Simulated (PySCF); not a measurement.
**SiHSClF2 (SMILES F[Si](F)(S)Cl) at BP86/def2-TZVP (density fitting with def2-universal-jkfit)**

What is the vertical ionisation energy of SiHSClF2 at BP86/def2-TZVP (density fitting with def2-universal-jkfit)? 

Program for the calculation: PySCF 2.14.0.

2 further runs of the same task are left out: 2 set aside as unsound or not needed.

## 1. Starting point

SiHSClF2: 6 atoms, total charge 0, spin state singlet. As SMILES, `F[Si](F)(S)Cl`. The coordinates come from a PBE0-D4/def2-TZVP relaxation. This is one conformer, not always the lowest.

Bond lengths: F1–Si2 1.577 Å, Si2–F3 1.575 Å, Si2–S4 2.095 Å, Si2–Cl5 2.020 Å, S4–H6 1.345 Å. Angles: F1–Si2–F3 107.6°, F1–Si2–S4 112.3°, F1–Si2–Cl5 106.7°, F3–Si2–S4 106.6°, F3–Si2–Cl5 109.4°, S4–Si2–Cl5 114.0°, Si2–S4–H6 92.5°.

## 2. A single-point energy at BP86/def2-TZVP (density fitting with def2-universal-jkfit)

Input file calc.py:

```python
# F[Si](F)(S)Cl
from pyscf import gto, dft

mol = gto.Mole()
mol.atom = '''
F      1.820562    -0.099967     2.726497
Si     0.638349    -0.645719     0.045542
F      0.870408    -3.569882    -0.462038
S     -3.221416     0.225066    -0.096943
Cl     2.755221     1.257802    -2.498407
H     -2.783756     2.711757     0.198043
'''
mol.verbose = 4
mol.unit = 'bohr'
mol.max_memory = 1860
mol.basis = 'def2-tzvp'
mol.build()

calc0 = dft.RKS(mol)
calc0.xc = 'bp86'
calc0 = calc0.density_fit(auxbasis='def2-universal-jkfit')
calc0.grids.level = 4
calc0.conv_tol = 1e-10
calc0.kernel()
if not calc0.converged:
    calc0 = calc0.newton().run(calc0.mo_coeff, calc0.mo_occ)

e_final = calc0.e_tot
print('Final energy', e_final)
```

Launch:

```
OMP_NUM_THREADS=1 python calc.py
```

What it wrote:

```text
PySCF version 2.14.0

[... 78 lines left out ...]
converged SCF energy = -1348.62914788154
Final energy -1348.6291478815444
```

Run time: 41 s. Hardware: 1 thread of Arm Neoverse V1, shared host; peak memory 0.63 GiB.

## 3. The doublet cation, same level

Input file calc.py:

```python
from pyscf import gto, dft

mol = gto.Mole()
mol.atom = '''
F    0.963400  -0.052900   1.442800
Si   0.337800  -0.341700   0.024100
F    0.460600  -1.889100  -0.244500
S   -1.704700   0.119100  -0.051300
Cl   1.458000   0.665600  -1.322100
H   -1.473100   1.435000   0.104800
'''
mol.basis = 'def2-tzvp'
mol.spin = 1
mol.charge = 1
mol.max_memory = 1860
mol.verbose = 4
mol.build()

calc0 = dft.UKS(mol)
calc0.xc = 'bp86'
calc0 = calc0.density_fit(auxbasis='def2-universal-jkfit')
calc0.grids.level = 4
calc0.conv_tol = 1e-10
calc0.kernel()
if not calc0.converged:
    calc0 = calc0.newton().run(calc0.mo_coeff, calc0.mo_occ)

energy = calc0.e_tot
print('E(%s) = %.9f' % ('BP86', energy))
```

Launch:

```
OMP_NUM_THREADS=1 python calc.py
```

What it wrote:

```text
PySCF version 2.14.0

[... 55 lines left out ...]
WARN: HOMO -0.29829301005672 >= LUMO -0.298293010056721
[... 5 lines left out ...]
WARN: HOMO -0.435918531053217 >= LUMO -0.43541216556815
[... 58 lines left out ...]
SCF not converged.
SCF energy = -1348.24133778215 after 50 cycles  <S^2> = 0.75314193  2S+1 = 2.0031395
[... 55 lines left out ...]
converged SCF energy = -1348.24133778549  <S^2> = 0.75314217  2S+1 = 2.0031397
E(BP86) = -1348.241337785
```

Wall time 2.1 min (1 thread of Arm Neoverse V1, shared host); peak memory 0.82 GiB.

## 4. What came out

Level: BP86/def2-TZVP (density fitting with def2-universal-jkfit).

| quantity | value |
| --- | --- |
| singlet SiHSClF2: total energy | -1348.62915 Eh |
| singlet SiHSClF2: dipole moment | 1.50 D |
| singlet SiHSClF2: HOMO energy | -7.20 eV |
| singlet SiHSClF2: LUMO energy | -1.29 eV |
| singlet SiHSClF2: HOMO–LUMO gap | 5.91 eV |
| doublet cation: total energy | -1348.24134 Eh |
| doublet cation: HOMO energy (highest over α and β) | -14.30 eV |
| doublet cation: LUMO energy (lowest over α and β) | -13.76 eV |
| doublet cation: ⟨S²⟩ | 0.753 |
| vertical ionisation energy (to the doublet cation) | 10.553 eV |

What this shows: The vertical ionisation energy comes to 10.55 eV (243 kcal/mol). The negative HOMO energy of the first species, 7.20 eV, lies 3.35 eV below that difference. Mulliken charges (singlet SiHSClF2) run from -0.24 on F3 to +0.70 on Si2.
